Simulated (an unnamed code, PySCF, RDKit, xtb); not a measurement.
# C4H9BN2O: which of the isomers drawn lies lowest?, part 2 of 3

A sample of isomers of C4H9BN2O is drawn. Aim: find which of them has the lowest free energy at 298.15 K, then its properties. The sample is small against all isomers, and the most stable one of this formula need not be in it.

xtb, the unnamed code and PySCF; isolated molecules.

### 6 After refinement

| label | spin | r2SCAN-D4/def2-SVP (kcal/mol) | r2SCAN-D4/def2-SVP, relaxed (kcal/mol) | time |
| --- | --- | --- | --- | --- |
| c905a | singlet | 0.0 | 0.0 | 45 s |
| c797b | singlet | 8.4 | 8.4 | 20 s |
| c999a | singlet | 10.8 | 10.6 | 23 s |

c905a: Some bond lengths: C1–C2 1.349 Å, C3–C4 1.543 Å, C2–N6 1.377 Å, C3–N6 1.455 Å, B5–N6 1.444 Å, C4–N7 1.458 Å, B5–N7 1.425 Å, B5–O8 1.367 Å, C1–H9 1.093 Å, C1–H10 1.091 Å, C2–H11 1.096 Å, C3–H12 1.109 Å, C3–H13 1.104 Å, C4–H14 1.104 Å, C4–H15 1.109 Å, N7–H16 1.011 Å. Some angles: C1–C2–N6 126.5°, C3–C4–N7 104.1°, C4–C3–N6 104.6°, C2–N6–C3 121.6°, C2–N6–B5 127.8°, C3–N6–B5 109.5°, N6–B5–N7 107.8°, N6–B5–O8 122.1°, N7–B5–O8 130.1°, C4–N7–B5 109.9°.

c797b: Some bond lengths: C1–C2 1.513 Å, C3–C4 1.547 Å, C2–N6 1.381 Å, C4–N6 1.471 Å, B5–N6 1.447 Å, C3–N7 1.459 Å, B5–N7 1.401 Å, C2–O8 1.221 Å, C1–H9 1.101 Å, C1–H10 1.101 Å, C1–H11 1.096 Å, B5–H12 1.200 Å, N7–H13 1.011 Å, C3–H14 1.105 Å, C3–H15 1.105 Å, C4–H16 1.102 Å. Some angles: C1–C2–N6 116.3°, C1–C2–O8 122.8°, N6–C2–O8 120.9°, C3–C4–N6 105.2°, C4–C3–N7 104.5°, C2–N6–C4 117.8°, C2–N6–B5 132.0°, C4–N6–B5 110.2°, N6–B5–N7 107.5°, C3–N7–B5 112.6°.

c999a: Some bond lengths: C1–C2 1.524 Å, C2–C3 1.553 Å, C3–N6 1.467 Å, C4–N6 1.368 Å, B5–N6 1.447 Å, C2–N7 1.466 Å, B5–N7 1.400 Å, C4–O8 1.215 Å, C1–H9 1.102 Å, C1–H10 1.102 Å, C1–H11 1.102 Å, C2–H12 1.107 Å, C3–H13 1.104 Å, C3–H14 1.102 Å, C4–H15 1.118 Å, B5–H16 1.201 Å. Some angles: C1–C2–C3 113.0°, C1–C2–N7 112.4°, C3–C2–N7 103.7°, C2–C3–N6 105.4°, C3–N6–C4 119.7°, C3–N6–B5 110.6°, C4–N6–B5 129.7°, N6–C4–O8 124.1°, N6–B5–N7 107.1°, C2–N7–B5 113.2°.

### 7 Vibrations and thermal terms

The lowest few in one piece go on as finalists. In this search the thermal terms come from GFN2-xTB at its own nearest minimum. The first, c905a:

start.xyz

```xyz
17
c905a
C     -1.624305     1.352047     2.584990
C     -1.166350     0.564830     1.589855
C     -0.099221     2.368519     0.278170
C      0.548517     2.403971    -1.121739
B      0.202856     0.153266    -0.500889
N     -0.476474     0.976215     0.471989
N      0.926089     1.018318    -1.372803
O      0.119201    -1.210851    -0.484853
H     -1.474174     2.434691     2.595865
H     -2.169843     0.907375     3.418600
H     -1.328242    -0.519236     1.615396
H      0.612446     2.685664     1.067240
H     -0.974530     3.038476     0.344582
H      1.414221     3.088701    -1.142958
H     -0.178078     2.772241    -1.873612
H      1.330544     0.790091    -2.271183
H      0.624772    -1.634812    -1.185393
```

Command:

```console
$ xtb start.xyz --gfn 2 --ohess tight
```

The log of the run, shortened:

```text
[...]
         ::                     SUMMARY                     ::
         :::::::::::::::::::::::::::::::::::::::::::::::::::::
         :: total energy             -24.372341789186 Eh    ::
         :: gradient norm              0.000276461821 Eh/a0 ::
         :: HOMO-LUMO gap              4.471482747187 eV    ::
         ::.................................................::
         :: SCC energy               -24.682480671007 Eh    ::
         :: -> isotropic ES            0.067361951784 Eh    ::
         :: -> anisotropic ES          0.007436512436 Eh    ::
         :: -> anisotropic XC          0.011092669091 Eh    ::
         :: -> dispersion             -0.011388775681 Eh    ::
         :: repulsion energy           0.310138881821 Eh    ::
         :: add. restraining           0.000000000000 Eh    ::
         :: total charge               0.000000000000 e     ::
         :::::::::::::::::::::::::::::::::::::::::::::::::::::
[...]
          | TOTAL ENERGY              -24.372341789185 Eh   |
          | TOTAL ENTHALPY            -24.225631124804 Eh   |
          | TOTAL FREE ENERGY         -24.267862579507 Eh   |
          | GRADIENT NORM               0.000276410242 Eh/α |
[...]
```

### 8 Thermal terms of the finalists

As xtb prints them, at 298.15 K, with its own treatment of low modes:

| label | SMILES | spin | lowest mode (cm⁻¹) | zero-point (kcal/mol) | G − E (kcal/mol) |
| --- | --- | --- | --- | --- | --- |
| c905a | C=CN1CCNB1O | singlet | 89 | 86.2 | 65.6 |
| c797b | CC(=O)N1BNCC1 | singlet | 73 | 86.2 | 65.6 |
| c999a | C[C@@H]1CN(C=O)BN1 | singlet | 50 | 86.3 | 65.8 |

### 9 The final energy

Single points at CCSD(T)/def2-SVP + MP2/def2-TZVPP - MP2/def2-SVP on the refined geometries decide the order.

c905a, CCSD(T)/def2-SVP:

input.yaml

```yaml
crystal:
  periodic: [false, false, false]
  atoms:
    - {symbol: C, position_ang: [-1.624305, 1.352047, 2.584990]}
    - {symbol: C, position_ang: [-1.166350, 0.564830, 1.589855]}
    - {symbol: C, position_ang: [-0.099221, 2.368519, 0.278170]}
    - {symbol: C, position_ang: [0.548517, 2.403971, -1.121739]}
    - {symbol: B, position_ang: [0.202856, 0.153266, -0.500889]}
    - {symbol: N, position_ang: [-0.476474, 0.976215, 0.471989]}
    - {symbol: N, position_ang: [0.926089, 1.018318, -1.372803]}
    - {symbol: O, position_ang: [0.119201, -1.210851, -0.484853]}
    - {symbol: H, position_ang: [-1.474174, 2.434691, 2.595865]}
    - {symbol: H, position_ang: [-2.169843, 0.907375, 3.418600]}
    - {symbol: H, position_ang: [-1.328242, -0.519236, 1.615396]}
    - {symbol: H, position_ang: [0.612446, 2.685664, 1.067240]}
    - {symbol: H, position_ang: [-0.974530, 3.038476, 0.344582]}
    - {symbol: H, position_ang: [1.414221, 3.088701, -1.142958]}
    - {symbol: H, position_ang: [-0.178078, 2.772241, -1.873612]}
    - {symbol: H, position_ang: [1.330544, 0.790091, -2.271183]}
    - {symbol: H, position_ang: [0.624772, -1.634812, -1.185393]}
basis:
  gaussian: {orbitals: def2-SVP}
correlation: {method: ccsd_t, frozen_orbitals: {O: 1, B: 1, H: 0, "N": 1, C: 1}}
```

Command:

```console
$ dft run input.yaml --threads 4 --pin off --max-ram 7830MiB --events-out events.jsonl --progress --plain --runs-dir runs
```

The log of the run, shortened:

```text
Warning: RAYON_NUM_THREADS=4 ignored (pool sized by the plan → 4); use --threads N
Functional definition: HF
  name "HF"
[...]
1607 factors; integrals over basis functions are off by at most 1.4e-3 eV
[...]
mean field -9932.06296377 eV, -364.9965817245 hartree, gradient 1.6e-6 eV, S^2 0.000000; 0 other end points of the search recorded, 0 dependent functions left out
8 core orbitals not correlated: weight in the atoms' cores, before any rotation towards them, 1.000 or more for the frozen orbitals, at most 0.000 for the correlated occupied ones
reference -9932.06296377 eV, -364.9965817245 hartree; 22, 22 occupied and 127, 127 virtual orbitals, 1607 factors
second order -30.86700114 eV of doubles, -0.00000000 eV of singles
cycle   1  -31.65030438 eV  change   -7.8e-1 eV  update   1.2e-1
[...]
cycle   9  -32.60459139 eV  change   -2.3e-6 eV  update   2.7e-5
perturbative correction -1.06552407 eV, -0.0391572875 hartree
Total energy: -9965.73307924 eV, -366.2339356455 hartree
```

It took 59 s on 4 threads of Arm Neoverse V1, shared host; peak memory 1.7 GiB.

### 10 c905a at MP2/def2-TZVPP

input.yaml

```yaml
crystal:
  periodic: [false, false, false]
  atoms:
    - symbol: C
      position_ang: [-1.624305, 1.352047, 2.584990]
    - symbol: C
      position_ang: [-1.166350, 0.564830, 1.589855]
    - symbol: C
      position_ang: [-0.099221, 2.368519, 0.278170]
    - symbol: C
      position_ang: [0.548517, 2.403971, -1.121739]
    - symbol: B
      position_ang: [0.202856, 0.153266, -0.500889]
    - symbol: "N"
      position_ang: [-0.476474, 0.976215, 0.471989]
    - symbol: N
      position_ang: [0.926089, 1.018318, -1.372803]
    - symbol: O
      position_ang: [0.119201, -1.210851, -0.484853]
    - symbol: H
      position_ang: [-1.474174, 2.434691, 2.595865]
    - symbol: H
      position_ang: [-2.169843, 0.907375, 3.418600]
    - symbol: H
      position_ang: [-1.328242, -0.519236, 1.615396]
    - symbol: H
      position_ang: [0.612446, 2.685664, 1.067240]
    - symbol: H
      position_ang: [-0.974530, 3.038476, 0.344582]
    - symbol: H
      position_ang: [1.414221, 3.088701, -1.142958]
    - symbol: H
      position_ang: [-0.178078, 2.772241, -1.873612]
    - symbol: H
      position_ang: [1.330544, 0.790091, -2.271183]
    - symbol: H
      position_ang: [0.624772, -1.634812, -1.185393]
basis:
  gaussian:
    orbitals: def2-TZVPP
correlation:
  method: mp2
  frozen_orbitals: {O: 1, B: 1, H: 0, "N": 1, C: 1}
```

Command:

```console
$ dft run input.yaml --threads 4 --pin off --max-ram 7830MiB --events-out events.jsonl --progress --plain --runs-dir runs
```

The log of the run, shortened:

```text
Warning: RAYON_NUM_THREADS=4 ignored (pool sized by the plan → 4); use --threads N
Functional definition: HF
  name "HF"
[...]
2257 factors; integrals over basis functions are off by at most 1.6e-3 eV
[...]
mean field -9943.29981467 eV, -365.4095283786 hartree, gradient 2.9e-6 eV, S^2 0.000000; 0 other end points of the search recorded, 0 dependent functions left out
8 core orbitals not correlated: weight in the atoms' cores, before any rotation towards them, 1.000 or more for the frozen orbitals, at most 0.000 for the correlated occupied ones
reference -9943.29981467 eV, -365.4095283786 hartree; 22, 22 occupied and 344, 344 virtual orbitals, 2257 factors
second order -38.14934486 eV of doubles, -0.00000000 eV of singles
Total energy: -9981.44915954 eV, -366.8114909437 hartree
```

Wall time 12 s (4 threads of Arm Neoverse V1, shared host); peak memory 1.5 GiB.

### 11 c797b at CCSD(T)/def2-SVP

input.yaml

```yaml
crystal:
  periodic: [false, false, false]
  atoms:
    - {symbol: C, position_ang: [-2.444860, 0.446140, 1.350111]}
    - {symbol: C, position_ang: [-1.354828, 0.096724, 0.360062]}
    - {symbol: C, position_ang: [1.651559, 1.964199, -0.729093]}
    - {symbol: C, position_ang: [0.727446, 0.724067, -0.750493]}
    - {symbol: B, position_ang: [-0.120478, 2.319172, 0.819182]}
    - {symbol: N, position_ang: [-0.352658, 1.032643, 0.199707]}
    - {symbol: N, position_ang: [1.060912, 2.841582, 0.275940]}
    - {symbol: O, position_ang: [-1.344755, -0.947851, -0.271284]}
    - {symbol: H, position_ang: [-2.030001, 0.595919, 2.358730]}
    - {symbol: H, position_ang: [-2.953750, 1.380131, 1.066546]}
    - {symbol: H, position_ang: [-3.169438, -0.376461, 1.369541]}
    - {symbol: H, position_ang: [-0.813917, 2.842184, 1.647900]}
    - {symbol: H, position_ang: [1.498925, 3.728985, 0.483400]}
    - {symbol: H, position_ang: [1.689452, 2.454393, -1.719225]}
    - {symbol: H, position_ang: [2.688798, 1.687917, -0.467640]}
    - {symbol: H, position_ang: [1.246786, -0.197428, -0.440023]}
    - {symbol: H, position_ang: [0.305893, 0.522188, -1.748045]}
basis:
  gaussian:
    orbitals: def2-SVP
magnetization:
  spin_polarized: false
correlation:
  method: ccsd_t
  frozen_orbitals: {O: 1, B: 1, H: 0, "N": 1, C: 1}
```

Command:

```console
$ dft run input.yaml --threads 4 --pin off --max-ram 7830MiB --events-out events.jsonl --progress --plain --runs-dir runs
```

The log of the run, shortened:

```text
Warning: RAYON_NUM_THREADS=4 ignored (pool sized by the plan → 4); use --threads N
Functional definition: HF
  name "HF"
[...]
1609 factors; integrals over basis functions are off by at most 1.4e-3 eV
[...]
mean field -9931.61525355 eV, -364.9801286775 hartree, gradient 7.3e-6 eV, S^2 0.000000; 0 other end points of the search recorded, 0 dependent functions left out
8 core orbitals not correlated: weight in the atoms' cores, before any rotation towards them, 1.000 or more for the frozen orbitals, at most 0.000 for the correlated occupied ones
reference -9931.61525355 eV, -364.9801286775 hartree; 22, 22 occupied and 127, 127 virtual orbitals, 1609 factors
second order -30.90294708 eV of doubles, -0.00000000 eV of singles
cycle   1  -31.57867058 eV  change   -6.8e-1 eV  update   1.4e-1
[...]
cycle   9  -32.62680303 eV  change   -2.7e-5 eV  update   5.0e-5
perturbative correction -1.10238222 eV, -0.0405117994 hartree
Total energy: -9965.34443880 eV, -366.2196533729 hartree
```

Wall time 59 s (4 threads of Arm Neoverse V1, shared host); peak memory 1.7 GiB.

### 12 Putting it together

Energies in kcal/mol from c905a; G adds the thermal terms to the CCSD(T)/def2-SVP + MP2/def2-TZVPP - MP2/def2-SVP energy. The columns left of the relaxed level are at the tight-binding geometries.

| label | SMILES | spin | GFN2-xTB | HF/STO-3G | r2SCAN-D4/def2-SVP | r2SCAN-D4/def2-SVP, relaxed | HF/def2-SVP | MP2/def2-SVP | CCSD(T)/def2-SVP + MP2/def2-TZVPP - MP2/def2-SVP | G | share at equilibrium | T1 |
| --- | --- | --- | --- | --- | --- | --- | --- | --- | --- | --- | --- | --- |
| c905a | C=CN1CCNB1O | singlet | 0.0 | 0.0 | 0.0 | 0.0 | 0.0 | 0.0 | 0.0 | 0.0 | 100.0 % | 0.012 |
| c797b | CC(=O)N1BNCC1 | singlet | -5.4 | 4.0 | 8.4 | 8.4 | 10.3 | 9.5 | 12.2 | 12.2 | < 0.1 % | 0.014 |
| c999a | C[C@@H]1CN(C=O)BN1 | singlet | -3.3 | 7.5 | 10.8 | 10.6 | 12.8 | 10.1 | 13.8 | 14.1 | < 0.1 % | 0.014 |

Lowest found: c905a, `C=CN1CCNB1O`, a singlet. Some bond lengths: C1–C2 1.349 Å, C3–C4 1.543 Å, C2–N6 1.377 Å, C3–N6 1.455 Å, B5–N6 1.444 Å, C4–N7 1.458 Å, B5–N7 1.425 Å, B5–O8 1.367 Å, C1–H9 1.093 Å, C1–H10 1.091 Å, C2–H11 1.096 Å, C3–H12 1.109 Å, C3–H13 1.104 Å, C4–H14 1.104 Å, C4–H15 1.109 Å, N7–H16 1.011 Å. Some angles: C1–C2–N6 126.5°, C3–C4–N7 104.1°, C4–C3–N6 104.6°, C2–N6–C3 121.6°, C2–N6–B5 127.8°, C3–N6–B5 109.5°, N6–B5–N7 107.8°, N6–B5–O8 122.1°, N7–B5–O8 130.1°, C4–N7–B5 109.9°.

```xyz
17

C    -1.6243    1.3520    2.5850
C    -1.1663    0.5648    1.5899
C    -0.0992    2.3685    0.2782
C     0.5485    2.4040   -1.1217
B     0.2029    0.1533   -0.5009
N    -0.4765    0.9762    0.4720
N     0.9261    1.0183   -1.3728
O     0.1192   -1.2109   -0.4849
H    -1.4742    2.4347    2.5959
H    -2.1698    0.9074    3.4186
H    -1.3282   -0.5192    1.6154
H     0.6124    2.6857    1.0672
H    -0.9745    3.0385    0.3446
H     1.4142    3.0887   -1.1430
H    -0.1781    2.7722   -1.8736
H     1.3305    0.7901   -2.2712
H     0.6248   -1.6348   -1.1854
```

### 13 Density, orbitals and dipole (PBE0/def2-SVPD)

input.yaml

```yaml
basis:
  gaussian:
    orbitals: def2-SVPD
crystal:
  periodic: [false, false, false]
  atoms:
    - {symbol: C, position_ang: [-1.624305, 1.352047, 2.584990]}
    - {symbol: C, position_ang: [-1.166350, 0.564830, 1.589855]}
    - {symbol: C, position_ang: [-0.099221, 2.368519, 0.278170]}
    - {symbol: C, position_ang: [0.548517, 2.403971, -1.121739]}
    - {symbol: B, position_ang: [0.202856, 0.153266, -0.500889]}
    - {symbol: N, position_ang: [-0.476474, 0.976215, 0.471989]}
    - {symbol: "N", position_ang: [0.926089, 1.018318, -1.372803]}
    - {symbol: O, position_ang: [0.119201, -1.210851, -0.484853]}
    - {symbol: H, position_ang: [-1.474174, 2.434691, 2.595865]}
    - {symbol: H, position_ang: [-2.169843, 0.907375, 3.418600]}
    - {symbol: H, position_ang: [-1.328242, -0.519236, 1.615396]}
    - {symbol: H, position_ang: [0.612446, 2.685664, 1.067240]}
    - {symbol: H, position_ang: [-0.974530, 3.038476, 0.344582]}
    - {symbol: H, position_ang: [1.414221, 3.088701, -1.142958]}
    - {symbol: H, position_ang: [-0.178078, 2.772241, -1.873612]}
    - {symbol: H, position_ang: [1.330544, 0.790091, -2.271183]}
    - {symbol: H, position_ang: [0.624772, -1.634812, -1.185393]}
hamiltonian:
  xc: pbe0
output: {forces: true, orbitals: {seedname: orbitals}}
```

Command:

```console
$ dft run input.yaml --threads 4 --pin off --max-ram 7830MiB --events-out events.jsonl --progress --plain --runs-dir runs
```

The log of the run, shortened:

```text
Warning: RAYON_NUM_THREADS=4 ignored (pool sized by the plan → 4); use --threads N
Functional definition: PBE0
  name "PBE0"
[...]
1946 factors; their error is unknown
[...]
mean field -9982.79463309 eV, -366.8609361848 hartree, gradient 5.9e-5 eV, S^2 0.000000; 0 other end points of the search recorded, 0 dependent functions left out
[...]
reference -9982.79467476 eV, -366.8609377163 hartree; 30, 30 occupied and 205, 205 virtual orbitals, 1946 factors
[...]
Atom 12 at    -0.974530     3.038476     0.344582 Å, force     0.069285    -0.086471    -0.019280 eV/Å
Atom 13 at     1.414221     3.088701    -1.142958 Å, force    -0.070313    -0.105693     0.009554 eV/Å
Atom 14 at    -0.178078     2.772241    -1.873612 Å, force     0.082761    -0.077537     0.087215 eV/Å
Atom 15 at     1.330544     0.790091    -2.271183 Å, force    -0.056059    -0.000676     0.192754 eV/Å
Atom 16 at     0.624772    -1.634812    -1.185393 Å, force    -0.153869     0.028675     0.196716 eV/Å
Dipole moment:     0.336214     0.122213    -0.602603 e Å
```

It took 7.5 s on 4 threads of Arm Neoverse V1, shared host; peak memory 0.84 GiB.

### 14 Electronic excitations (TD-PBE0/def2-SVPD)

An in-house driver calls PySCF's response routines at TD-PBE0/def2-SVPD; it has no typed input.

The log of the run:

```text
coarse grid: 14224 points
cycle   1  E = -366.7100586483  dE =  1.102e+00  |g| = 6.800e-01  |ddm| = 6.767e+00
cycle   2  E = -366.6291229432  dE =  8.094e-02  |g| = 9.476e-01  |ddm| = 2.158e+00
cycle   3  E = -366.8074677433  dE = -1.783e-01  |g| = 9.824e-02  |ddm| = 1.111e+00
cycle   4  E = -366.8091541871  dE = -1.686e-03  |g| = 4.272e-02  |ddm| = 1.620e-01
cycle   5  E = -366.8095377187  dE = -3.835e-04  |g| = 1.119e-02  |ddm| = 7.074e-02
cycle   6  E = -366.8095635461  dE = -2.583e-05  |g| = 3.681e-03  |ddm| = 2.043e-02
cycle   7  E = -366.8095665846  dE = -3.038e-06  |g| = 1.101e-03  |ddm| = 6.495e-03
final grid: 137584 points
cycle   8  E = -366.8609667017  dE = -4.665e-05  |g| = 9.624e-03  |ddm| = 1.837e-01
cycle   9  E = -366.8609473366  dE =  1.937e-05  |g| = 1.365e-02  |ddm| = 3.176e-02
cycle  10  E = -366.8609882913  dE = -4.095e-05  |g| = 1.371e-03  |ddm| = 1.587e-02
cycle  11  E = -366.8609886997  dE = -4.083e-07  |g| = 2.395e-04  |ddm| = 2.024e-03
cycle  12  E = -366.8609887116  dE = -1.196e-08  |g| = 6.894e-05  |ddm| = 7.392e-04
cycle  13  E = -366.8609887125  dE = -8.322e-10  |g| = 3.762e-05  |ddm| = 1.926e-04
cycle  14  E = -366.8609887128  dE = -3.566e-10  |g| = 8.257e-06  |ddm| = 6.237e-05
converged SCF energy = -366.8609887128

Static polarisability (au): isotropic 83.147, principal 58.673 82.585 108.184

Singlet excitations
state   eV       nm        f      main configurations
  1   4.7830    259.2   0.00628   H->L 0.98
  2   5.5653    222.8   0.01545   H->L+1 0.81, H->L+2 0.13
  3   5.9542    208.2   0.04584   H->L+3 0.70, H->L+2 0.16, H-1->L 0.09
  4   6.0202    205.9   0.45287   H->L+2 0.65, H->L+1 0.15, H->L+3 0.12
  5   6.2496    198.4   0.00751   H-1->L 0.83, H->L+3 0.10
  6   6.4577    192.0   0.00963   H->L+4 0.91
  7   6.6058    187.7   0.00453   H->L+6 0.87
  8   6.6846    185.5   0.02365   H->L+5 0.82

Triplet excitations (Tamm-Dancoff, eV): 3.9835 4.7351 5.4974
```

The roots found:

| excited state | energy (eV) | strength |
| --- | --- | --- |
| 1 | 4.783 | 0.0063 |
| 2 | 5.565 | 0.0155 |
| 3 | 5.954 | 0.0458 |
| 4 | 6.020 | 0.4529 |
| 5 | 6.250 | 0.0075 |
| 6 | 6.458 | 0.0096 |
| 7 | 6.606 | 0.0045 |
| 8 | 6.685 | 0.0237 |

(Part 2 of 3 ends here.)
